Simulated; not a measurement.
# interstitial Li in Mg: molecular dynamics

Aim: see whether the interstitial stays in its void or moves on. The start is relaxed first. Runs: 200 steps of 1 fs under a Nosé-Hoover thermostat at 900 K; 300 steps of 1.5 fs under a Langevin thermostat at 1260 K. The host cell (hcp) has 12 atoms; the extra atom is the last.

Method: DFT PBEsol, plane waves, PAW, scalar-relativistic, no spin polarisation.

**1. The system as given**

The cell holds 13 atoms (LiMg12): a = 6.420 Å, b = 9.630 Å, c = 5.213 Å, α = 90.00°, β = 90.00°, γ = 120.00°.

As a file:

```
CELL_PARAMETERS angstrom
6.42000 0.00000 0.00000
-4.81500 8.33982 0.00000
0.00000 0.00000 5.21304
ATOMIC_POSITIONS crystal
Mg 0.00000 0.00000 0.00000
Mg 0.16667 0.22222 0.50000
Mg 0.00000 0.33333 0.00000
Mg 0.16667 0.55556 0.50000
Mg 0.00000 0.66667 0.00000
Mg 0.16667 0.88889 0.50000
Mg 0.50000 0.00000 0.00000
Mg 0.66667 0.22222 0.50000
Mg 0.50000 0.33333 0.00000
Mg 0.66667 0.55556 0.50000
Mg 0.50000 0.66667 0.00000
Mg 0.66667 0.88889 0.50000
Li 0.33151 0.11117 0.26193
```

**2. Preparing the start**

Input file input.yaml:

```yaml
crystal:
  lattice:
    - [6.42, 0.0, 0.0]
    - [-4.815, 8.339825, 0.0]
    - [0.0, 0.0, 5.21304]
  atoms:
    - { symbol: Mg, position: [0.0, 0.0, 0.0] }
    - { symbol: Mg, position: [0.1666667, 0.2222222, 0.5] }
    - { symbol: Mg, position: [0.0, 0.3333333, 0.0] }
    - { symbol: Mg, position: [0.1666667, 0.5555556, 0.5] }
    - { symbol: Mg, position: [0.0, 0.6666667, 0.0] }
    - { symbol: Mg, position: [0.1666667, 0.8888889, 0.5] }
    - { symbol: Mg, position: [0.5, 0.0, 0.0] }
    - { symbol: Mg, position: [0.6666667, 0.2222222, 0.5] }
    - { symbol: Mg, position: [0.5, 0.3333333, 0.0] }
    - { symbol: Mg, position: [0.6666667, 0.5555556, 0.5] }
    - { symbol: Mg, position: [0.5, 0.6666667, 0.0] }
    - { symbol: Mg, position: [0.6666667, 0.8888889, 0.5] }
    - { symbol: Li, position: [0.3315096, 0.1111679, 0.261935] }
basis:
  ecutwfc: 420.0
kpoints:
  mp_grid: { grid: [3, 2, 3] }
hamiltonian:
  xc: pbesol
scf:
  occupations: { method: fermi_dirac, width: 0.1 }
  lower_state_search: "off"
relax:
  f_tol: 0.08
  max_steps: 25
  adjacent_minimum: "off"
```

The run is started by

```bash
> dft run input.yaml --threads 2 --pin off --max-ram 5120MiB --backend cpu --events-out ev --progress --plain --runs-dir out
```

Output:

```text
Warning: RAYON_NUM_THREADS=2 ignored (pool sized by the plan → 2); use --threads N
Engine: dft, aarch64-unknown-linux-gnu
Pseudopotentials: kind: paw
Pseudopotential: Mg, paw, valence charge 10, recommended cutoff 420 eV (normal), Mg.paw
Pseudopotential: Li, paw, valence charge 3, recommended cutoff 420 eV (normal), Li.paw
Functional definition: PBEsol
  exchange = pbesol_x
  correlation = pbesol_c
Crystal: 13 atoms, lattice volume = 279.115 Å³
Basis set: ecut = 420 eV, 5487 PW (Γ), exchange–correlation on 90×144×72 points (8 copies of the dense FFT grid, shifted against one another)
Bands: 75, of which v1, the nominal top of the filled ones, is band 62 counted from 1 (61 counted from 0)
Symmetry: 1 space group operations
Space group: P1 (ITA 1), of the structure as read, at distance tolerance 6.5e-5 Å
k-points: 10 of 18 (time reversal used)
Non-local potential: Mg, projectors of the file, l = 0: 3, l = 1: 2, l = 2: 1
Non-local potential: Li, projectors of the file, l = 0: 3, l = 1: 2, l = 2: 1
PAW form: soft (Blöchl's): semilocal exchange-correlation on the pseudo side does not see the compensation charge
PAW frozen core: Mg, regenerated for the run's functional, and the local potential with it (the file was generated under x = pbe(κ = 0.804, μ = 0.2195149727645171), c = pbe(β = 0.06672455060314922))
PAW one-centre angular grid: Mg, 110 points (default); XC on 64 Gauss nodes
PAW one-centre angular grid: Li, 110 points (default); XC on 64 Gauss nodes
Initial density: superposition of atomic densities (neutral atoms: chi_scale 0, normalization atom), corrected by the library's trained network
Initial wavefunctions: pseudopotential atomic-orbital guess
Functional: x = pbesol(κ = 0.804, μ = 0.12345679012345678), c = pbesol(β = 0.046)
SCF iter   1: F=—  HF=-23144.950966 eV  |F-HF|=—  |Δ(HF+E_count)|=         —  Δρ=2.71e-3  dr2=6.34e-2  ethr=1.77e-3  ⟨swp⟩=9.8  Hψ=3341  notcnv=0  defer=1
preconditioner: auto → Kerker (q_TF=auto, 2.380 Å⁻¹)  [metal: Δε(μ)=0.072 eV  Ē_g=4.982 eV  σ=0.100 eV  W_gap=0.18  n_scr=64 (ndim 8)  ℏωp=11.1 eV  f_vac=0.000  D(μ)=7.78/eV (n_scr^D=44)]
SCF iter   2: F=—  HF=-23144.939618 eV  |F-HF|=—  |Δ(HF+E_count)|=   1.13e-2  Δρ=1.57e-3  dr2=3.57e-2  ethr=5.16e-5  ⟨swp⟩=1.0  Hψ=870  notcnv=0  defer=1
SCF iter   3: F=—  HF=-23144.933009 eV  |F-HF|=—  |Δ(HF+E_count)|=   6.61e-3  Δρ=2.29e-4  dr2=2.74e-4  ethr=2.90e-5  ⟨swp⟩=2.0  Hψ=831  notcnv=0  defer=1
SCF iter   4: F=—  HF=-23144.932989 eV  |F-HF|=—  |Δ(HF+E_count)|=   2.06e-5  Δρ=1.23e-4  dr2=8.23e-5  ethr=2.22e-7  ⟨swp⟩=2.2  Hψ=1257  notcnv=0  defer=1
iter 5 did not close the SCF: its close was put off for the readings that it lacked (scf_convergence_deferred on its scf_iter line)
SCF iter   5: F=-23144.932968 eV  HF=-23144.932972 eV  |F-HF|=3.71e-6  |Δ(HF+E_count)|=   1.68e-5  Δρ=2.87e-5  dr2=5.16e-6  ethr=6.69e-8  ⟨swp⟩=2.0  Hψ=1240  notcnv=0  defer=1
SCF iter   6: F=-23144.932970 eV  HF=-23144.932970 eV  |F-HF|=8.99e-8  |Δ(HF+E_count)|=   1.55e-6  Δρ=5.96e-6  dr2=1.36e-7  ethr=4.20e-9  ⟨swp⟩=2.0  Hψ=2080  notcnv=0
SCF 1 converged in 6 iterations: F = -23144.932970 eV  dr2 = 1.36e-7
relax step   1: F+E_penalty+E_count = -23144.93297039 eV  Δ(F+E_penalty+E_count) = +0.000e0 eV  max|allowed force component| = 1.240e0 eV/Å  Δτ_max = 0.0000 Å  (6 SCF iters, dr2 threshold 1.00e-4 eV, accepted)
Initial density: handed on by an earlier stage of this run
Initial wavefunctions: those handed on with the density
iter 1 solved again at ethr=4.88e-4 eV; its pass at ethr=3.10e-3 eV (dr2=6.01e-1 eV) is discarded
SCF iter   1: F=—  HF=-23145.858944 eV  |F-HF|=—  |Δ(HF+E_count)|=         —  Δρ=5.66e-3  dr2=5.93e-1  ethr=4.88e-4  ⟨swp⟩=1.0  Hψ=2844  notcnv=0  defer=5
preconditioner: auto → Kerker (q_TF=auto, 2.380 Å⁻¹)  [metal: Δε(μ)=0.072 eV  Ē_g=5.001 eV  σ=0.100 eV  W_gap=0.17  n_scr=64 (ndim 8)  ℏωp=11.1 eV  f_vac=0.000  D(μ)=7.65/eV (n_scr^D=44)]
SCF iter   2: F=—  HF=-23145.795618 eV  |F-HF|=—  |Δ(HF+E_count)|=   6.33e-2  Δρ=3.65e-3  dr2=2.49e-1  ethr=4.82e-4  ⟨swp⟩=1.0  Hψ=738  notcnv=0  defer=5
SCF iter   3: F=—  HF=-23145.750481 eV  |F-HF|=—  |Δ(HF+E_count)|=   4.51e-2  Δρ=3.97e-4  dr2=5.66e-4  ethr=2.02e-4  ⟨swp⟩=2.0  Hψ=943  notcnv=0  defer=5
SCF iter   4: F=—  HF=-23145.750474 eV  |F-HF|=—  |Δ(HF+E_count)|=   6.47e-6  Δρ=1.54e-4  dr2=9.51e-5  ethr=7.81e-8  ⟨swp⟩=3.0  Hψ=2782  notcnv=0
SCF iter   5: F=-23145.750455 eV  HF=-23145.750459 eV  |F-HF|=3.57e-6  |Δ(HF+E_count)|=   1.56e-5  Δρ=3.56e-5  dr2=5.76e-6  ethr=7.73e-8  ⟨swp⟩=4.0  Hψ=2106  notcnv=0
SCF 2 converged in 5 iterations: F = -23145.750455 eV  dr2 = 5.76e-6
relax step   2: F+E_penalty+E_count = -23145.75045535 eV  Δ(F+E_penalty+E_count) = -8.175e-1 eV  max|allowed force component| = 4.939e-1 eV/Å  Δτ_max = 0.1704 Å  (5 SCF iters, dr2 threshold 9.61e-5 eV, accepted)
iter 1 solved again at ethr=1.64e-4 eV; its pass at ethr=3.10e-3 eV (dr2=2.02e-1 eV) is discarded
SCF iter   1: F=—  HF=-23145.945693 eV  |F-HF|=—  |Δ(HF+E_count)|=         —  Δρ=3.46e-3  dr2=2.00e-1  ethr=1.64e-4  ⟨swp⟩=1.0  Hψ=2812  notcnv=0  defer=2
preconditioner: auto → Kerker (q_TF=auto, 2.380 Å⁻¹)  [metal: Δε(μ)=0.089 eV  Ē_g=5.009 eV  σ=0.100 eV  W_gap=0.22  n_scr=64 (ndim 8)  ℏωp=11.1 eV  f_vac=0.000  D(μ)=7.85/eV (n_scr^D=44)]
SCF iter   2: F=—  HF=-23145.927507 eV  |F-HF|=—  |Δ(HF+E_count)|=   1.82e-2  Δρ=2.30e-3  dr2=8.80e-2  ethr=1.63e-4  ⟨swp⟩=1.0  Hψ=738  notcnv=0  defer=2
SCF iter   3: F=—  HF=-23145.913173 eV  |F-HF|=—  |Δ(HF+E_count)|=   1.43e-2  Δρ=2.84e-4  dr2=3.12e-4  ethr=7.15e-5  ⟨swp⟩=2.0  Hψ=825  notcnv=0  defer=2
SCF iter   4: F=—  HF=-23145.913138 eV  |F-HF|=—  |Δ(HF+E_count)|=   3.45e-5  Δρ=1.01e-4  dr2=4.42e-5  ethr=2.54e-7  ⟨swp⟩=2.0  Hψ=1270  notcnv=0  defer=7
SCF iter   5: F=-23145.913129 eV  HF=-23145.913130 eV  |F-HF|=1.24e-6  |Δ(HF+E_count)|=   8.03e-6  Δρ=2.24e-5  dr2=1.88e-6  ethr=1.24e-8  ⟨swp⟩=4.0  Hψ=2171  notcnv=0
SCF 3 converged in 5 iterations: F = -23145.913129 eV  dr2 = 1.88e-6
relax step   3: F+E_penalty+E_count = -23145.91312922 eV  Δ(F+E_penalty+E_count) = -1.627e-1 eV  max|allowed force component| = 8.815e-2 eV/Å  Δτ_max = 0.1444 Å  (5 SCF iters, dr2 threshold 1.52e-5 eV, accepted)
SCF iter   1: F=—  HF=-23145.929867 eV  |F-HF|=—  |Δ(HF+E_count)|=         —  Δρ=1.66e-3  dr2=1.74e-2  ethr=8.79e-4  ⟨swp⟩=4.2  Hψ=1756  notcnv=0  defer=11
preconditioner: auto → Kerker (q_TF=auto, 2.380 Å⁻¹)  [metal: Δε(μ)=0.070 eV  Ē_g=5.007 eV  σ=0.100 eV  W_gap=0.17  n_scr=64 (ndim 8)  ℏωp=11.1 eV  f_vac=0.000  D(μ)=7.96/eV (n_scr^D=50)]
SCF iter   2: F=—  HF=-23145.929536 eV  |F-HF|=—  |Δ(HF+E_count)|=   3.31e-4  Δρ=1.12e-3  dr2=7.92e-3  ethr=1.41e-5  ⟨swp⟩=1.5  Hψ=876  notcnv=0  defer=11
SCF iter   3: F=—  HF=-23145.928573 eV  |F-HF|=—  |Δ(HF+E_count)|=   9.63e-4  Δρ=1.64e-4  dr2=1.61e-4  ethr=6.44e-6  ⟨swp⟩=2.0  Hψ=842  notcnv=0  defer=11
SCF iter   4: F=—  HF=-23145.928543 eV  |F-HF|=—  |Δ(HF+E_count)|=   2.99e-5  Δρ=6.14e-5  dr2=2.07e-5  ethr=1.31e-7  ⟨swp⟩=2.1  Hψ=930  notcnv=0  defer=11
SCF iter   5: F=—  HF=-23145.928516 eV  |F-HF|=—  |Δ(HF+E_count)|=   2.66e-5  Δρ=1.52e-5  dr2=1.67e-6  ethr=1.69e-8  ⟨swp⟩=2.0  Hψ=830  notcnv=0  defer=11
SCF iter   6: F=—  HF=-23145.928516 eV  |F-HF|=—  |Δ(HF+E_count)|=   3.96e-7  Δρ=4.03e-6  dr2=1.00e-7  ethr=1.36e-9  ⟨swp⟩=2.0  Hψ=1364  notcnv=0  defer=11
SCF iter   7: F=-23145.928516 eV  HF=-23145.928516 eV  |F-HF|=1.93e-9  |Δ(HF+E_count)|=   1.98e-8  Δρ=8.23e-7  dr2=3.70e-9  ethr=8.13e-11  ⟨swp⟩=4.0  Hψ=2169  notcnv=0
SCF 4 converged in 7 iterations: F = -23145.928516 eV  dr2 = 3.70e-9
relax step   4: F+E_penalty+E_count = -23145.92851595 eV  Δ(F+E_penalty+E_count) = -1.539e-2 eV  max|allowed force component| = 5.371e-2 eV/Å  Δτ_max = 0.1435 Å  (7 SCF iters, accepted)
SCF converged after 7 iterations
Free energy (F): -23145.928516 eV
Harris-Foulkes:  -23145.928516 eV  (|F-HF|=1.93e-9)
Internal energy: -23145.668616 eV  (E = F + TS)
E sigma→0 (E₀):  -23145.798566 eV
Entropy (-TS):   -0.259900 eV (-19.992 meV/atom)
Fermi energy:    5.691385 eV
--- Per-component energies (eV) ---
  E_band       = -4332.550812
  E_kinetic    = 925.421690
  E_local      = -19555.984388  (includes V_loc(G=0)·N_el)
  E_nonlocal   = 1123.836266
  E_hartree    = 6980.124300
  E_xc         = -349.917057
  E_vxc        = -453.742946  (∫ρ·V_xc dr)
  E_paw        = -3394.040236  (= ΣΔE_a)
  E_vpaw       = -332.328758  (= ΣTr[D̂ρ^β])
  E_aug_tail   = -0.000013  (compensation charges beyond the density's cutoff)
  E_ewald      = -8875.815525
  E_core_change = 0.706347  (= ΣΔE_core)
  E_smearing   = -0.259900  (= −TS)
  E_closure    = -0.000000  (closes the sum)
  Σ components = -23145.928516   (vs F -23145.928516, Δ=0.00e0)
--- Forces (eV/Å), atoms counted from 1 ---
  atom   1  Mg    -0.01124013    -0.03449095    -0.02015613
  atom   2  Mg    -0.03044961     0.01745030     0.02694633
  atom   3  Mg    -0.00575387     0.05054898    -0.00798429
  atom   4  Mg     0.00369984    -0.01560516     0.02891662
  atom   5  Mg    -0.00558781    -0.01174681    -0.00098855
  atom   6  Mg     0.00629755     0.02529442    -0.01642198
  atom   7  Mg     0.01591380    -0.02105300    -0.03467665
  atom   8  Mg     0.02883643     0.02949065     0.02570502
  atom   9  Mg    -0.00014095    -0.01881289     0.01093510
  atom  10  Mg     0.00109232     0.02454832     0.00148257
  atom  11  Mg     0.00127023     0.01238072    -0.02152450
  atom  12  Mg    -0.00819285    -0.05370836     0.00942658
  atom  13  Li     0.00425754    -0.00429723    -0.00165806
  max |Σ_I F_I| component: 2.50e-6 eV/Å
--- Relaxed structure (4 steps of the walk, 4 accepted, 0 SCFs on fresh bases) ---
  F+E_penalty+E_count = -23145.92851595 eV   max|allowed force component| = 5.371e-2 eV/Å
  atoms:
    - { symbol: Mg, position: [-0.028611752744931322, -0.016810784586771464, -0.04969821210985726] }
    - { symbol: Mg, position: [0.1687054067236376, 0.24524036615390454, 0.5485380267197901] }
    - { symbol: Mg, position: [-0.009733511141143347, 0.3178514961410496, 0.04771498845459711] }
    - { symbol: Mg, position: [0.17467965959550186, 0.5605472768988708, 0.5077096785762272] }
    - { symbol: Mg, position: [0.0042062186151257674, 0.665464146183986, 0.013247678264062649] }
    - { symbol: Mg, position: [0.13793982216009326, 0.8544780186704458, 0.5163509701466844] }
    - { symbol: Mg, position: [0.4985463164854055, -0.0202850721261229, -0.04958387676897285] }
    - { symbol: Mg, position: [0.698872245417715, 0.24307121602549028, 0.5489117645165283] }
    - { symbol: Mg, position: [0.5221724383352584, 0.3623199375122081, -0.01046385444727247] }
    - { symbol: Mg, position: [0.6604430714808672, 0.5546547647708354, 0.4897149071415493] }
    - { symbol: Mg, position: [0.4947221236286475, 0.6630347765042093, -0.009092022685588745] }
    - { symbol: Mg, position: [0.6782625867721761, 0.9065922861258392, 0.4515489499329413] }
    - { symbol: Li, position: [0.33130517467164594, 0.10834287172605497, 0.25703600225931034] }
```

Wall time 22 s (2 threads of Arm Neoverse V2, shared host); peak memory 0.58 GiB.

Relaxation path:

| step | energy from step 1 (eV/cell) | largest force component (eV/Å) |
| --- | --- | --- |
| 1 | 0.0000 | 1.2397 |
| 2 | -0.8175 | 0.4939 |
| 3 | -0.9802 | 0.0882 |
| 4 | -0.9955 | 0.0537 |

Step 1 is the start.

The largest move, 0.33 Å, is shared by several atoms, Mg2 among them.

**3. Run 1**

200 steps of 1 fs under a Nosé-Hoover thermostat at 900 K, from the relaxed start.

Input file input.yaml:

```yaml
crystal:
  lattice:
    - [6.42, 0.0, 0.0]
    - [-4.815, 8.339825, 0.0]
    - [0.0, 0.0, 5.21304]
  atoms:
    - { symbol: Mg, position: [-0.02861175, -0.01681078, -0.04969821] }
    - { symbol: Mg, position: [0.16870541, 0.24524037, 0.54853803] }
    - { symbol: Mg, position: [-0.00973351, 0.3178515, 0.04771499] }
    - { symbol: Mg, position: [0.17467966, 0.56054728, 0.50770968] }
    - { symbol: Mg, position: [0.00420622, 0.66546415, 0.01324768] }
    - { symbol: Mg, position: [0.13793982, 0.85447802, 0.51635097] }
    - { symbol: Mg, position: [0.49854632, -0.02028507, -0.04958388] }
    - { symbol: Mg, position: [0.69887225, 0.24307122, 0.54891176] }
    - { symbol: Mg, position: [0.52217244, 0.36231994, -0.01046385] }
    - { symbol: Mg, position: [0.66044307, 0.55465476, 0.48971491] }
    - { symbol: Mg, position: [0.49472212, 0.66303478, -0.00909202] }
    - { symbol: Mg, position: [0.67826259, 0.90659229, 0.45154895] }
    - { symbol: Li, position: [0.33130517, 0.10834287, 0.257036] }
basis:
  ecutwfc: 420.0
kpoints:
  mp_grid: { grid: [3, 2, 3] }
hamiltonian:
  xc: pbesol
scf:
  occupations: { method: fermi_dirac, width: 0.1 }
  lower_state_search: "off"
  max_iter: 83
md:
  timestep: 1
  n_steps: 200
  ensemble: nvt_nose_hoover
  temperature: 900.0
  initial_velocities: maxwell_boltzmann
  seed: 192147
  nose_hoover: { tau: 10.0, chain_length: 1 }
```

The run is started by

```bash
> dft run input.yaml --threads 2 --pin off --max-ram 5120MiB --backend cpu --events-out ev --progress --plain --runs-dir out
```

Output, shortened:

```text
Warning: md: disabling space-group detection — thermal motion breaks the input geometry's symmetry, so no spatial operation reduces the k-mesh or symmetrises the density; time reversal is kept, so that k and −k are solved as one point where they differ and the mesh holds both, and exact [...]
Warning: RAYON_NUM_THREADS=2 ignored (pool sized by the plan → 2); use --threads N
[...]
[... 3 set-up lines as earlier in the session ...]
[...]
md step    20: t =    20.00 fs  T =   707.9 K  F+E_penalty+E_count = -23145.32660286 eV  E_kin = 1.098009 eV  conserved = -23144.53217951 eV  (5 SCF iters)
[...]
md step    30: t =    30.00 fs  T =   883.5 K  F+E_penalty+E_count = -23144.85349109 eV  E_kin = 1.370412 eV  conserved = -23144.53207950 eV  (5 SCF iters)
[...]
md step    39: t =    39.00 fs  T =  1156.0 K  F+E_penalty+E_count = -23144.35296762 eV  E_kin = 1.793084 eV  conserved = -23144.53193930 eV  (3 SCF iters)
md step    40: t =    40.00 fs  T =  1167.9 K  F+E_penalty+E_count = -23144.29242661 eV  E_kin = 1.811489 eV  conserved = -23144.53191395 eV  (6 SCF iters)
```

**4. The log goes on: dynamics from the start**

Output, continued, shortened:

```text
md step    41: t =    41.00 fs  T =  1173.1 K  F+E_penalty+E_count = -23144.23181813 eV  E_kin = 1.819625 eV  conserved = -23144.53188699 eV  (3 SCF iters)
[...]
md step    60: t =    60.00 fs  T =   861.7 K  F+E_penalty+E_count = -23143.68831997 eV  E_kin = 1.336651 eV  conserved = -23144.53177861 eV  (6 SCF iters)
[...]
  atom   4  Mg    -0.63397922    -0.50215267    -0.47198695
  atom   5  Mg     0.37476375     0.50468844     0.21498133
  atom   6  Mg    -0.04796766    -0.37216648    -0.11051685
  atom   7  Mg     0.04617950     0.05193129     0.02693336
  atom   8  Mg     0.74079621     0.11436931    -1.41221383
[...]
--- MD trajectory: 200 steps, t = 0.0 → 200.0 fs ---
  final state: T = 981.5 K   F+E_penalty+E_count = -23144.17801615 eV   E_kin = 1.522484 eV
  conserved energy: peak-to-peak 8.937e-4 eV (6.875e-5 eV/atom) over 200.0 fs
```

Wall time 13 min (2 threads of Arm Neoverse V2, shared host); peak memory 0.76 GiB.

**5. Frames and traces**

One step in 8; energies are changes from step 0; msd is the mean square displacement from the start, the centre of mass held:

| time (fs) | T (K) | potential energy change (meV/atom) | conserved energy change (meV/atom) | msd Li (Å²) | msd Mg (Å²) |
| --- | --- | --- | --- | --- | --- |
| 0.0 | 900 | 0.0 | 0.00 | 0.000 | 0.000 |
| 8.0 | 829 | 9.4 | 0.01 | 0.017 | 0.005 |
| 16.0 | 722 | 32.5 | 0.02 | 0.050 | 0.020 |
| 24.0 | 740 | 60.5 | 0.03 | 0.063 | 0.044 |
| 32.0 | 951 | 90.6 | 0.03 | 0.044 | 0.079 |
| 40.0 | 1168 | 125.9 | 0.05 | 0.022 | 0.126 |
| 48.0 | 1050 | 159.9 | 0.06 | 0.042 | 0.181 |
| 56.0 | 870 | 174.5 | 0.07 | 0.091 | 0.231 |
| 64.0 | 895 | 166.5 | 0.04 | 0.147 | 0.272 |
| 72.0 | 942 | 156.1 | 0.03 | 0.232 | 0.305 |
| 80.0 | 871 | 155.3 | 0.04 | 0.353 | 0.330 |
| 88.0 | 862 | 150.9 | 0.05 | 0.474 | 0.348 |
| 96.0 | 1011 | 130.8 | 0.04 | 0.552 | 0.359 |
| 104.0 | 1047 | 105.9 | 0.02 | 0.564 | 0.368 |
| 112.0 | 848 | 90.8 | 0.02 | 0.518 | 0.377 |
| 120.0 | 684 | 85.4 | 0.01 | 0.442 | 0.385 |
| 128.0 | 692 | 85.5 | 0.01 | 0.361 | 0.392 |
| 136.0 | 872 | 90.8 | 0.02 | 0.292 | 0.400 |
| 144.0 | 1069 | 104.9 | 0.03 | 0.258 | 0.411 |
| 152.0 | 1020 | 125.6 | 0.04 | 0.275 | 0.425 |
| 160.0 | 849 | 141.7 | 0.04 | 0.346 | 0.440 |
| 168.0 | 798 | 149.3 | 0.03 | 0.451 | 0.450 |
| 176.0 | 882 | 153.8 | 0.04 | 0.560 | 0.454 |
| 184.0 | 1016 | 156.4 | 0.05 | 0.626 | 0.452 |
| 192.0 | 1073 | 150.6 | 0.05 | 0.615 | 0.443 |
| 200.0 | 982 | 134.7 | 0.04 | 0.560 | 0.428 |

time (fs), T (K) and a bar:
```
      0.0        900 ##############
      9.0        814 #########
     17.0        715 ###
     26.0        775 ######
     35.0       1055 #######################
     43.0       1163 ##############################
     52.0        938 ################
     61.0        867 ############
     70.0        943 #################
     78.0        893 ##############
     87.0        853 ###########
     96.0       1011 #####################
    104.0       1047 #######################
    113.0        821 #########
    122.0        669 
    130.0        723 ###
    139.0        960 ##################
    148.0       1079 #########################
    157.0        907 ##############
    165.0        799 ########
    174.0        852 ###########
    183.0       1000 ####################
    191.0       1074 #########################
    200.0        982 ###################
```

Pair distribution over the second half of the run:

| r (Å) | g Mg–Mg | g Mg–Li |
| --- | --- | --- |
| 0.68 | 0.00 | 0.00 |
| 0.84 | 0.00 | 0.00 |
| 1.00 | 0.00 | 0.00 |
| 1.16 | 0.00 | 0.00 |
| 1.32 | 0.00 | 0.00 |
| 1.48 | 0.00 | 0.00 |
| 1.64 | 0.00 | 0.00 |
| 1.80 | 0.00 | 0.00 |
| 1.96 | 0.00 | 0.00 |
| 2.12 | 0.00 | 0.00 |
| 2.28 | 0.00 | 0.00 |
| 2.44 | 0.07 | 0.52 |

[end of part 1 of 2]
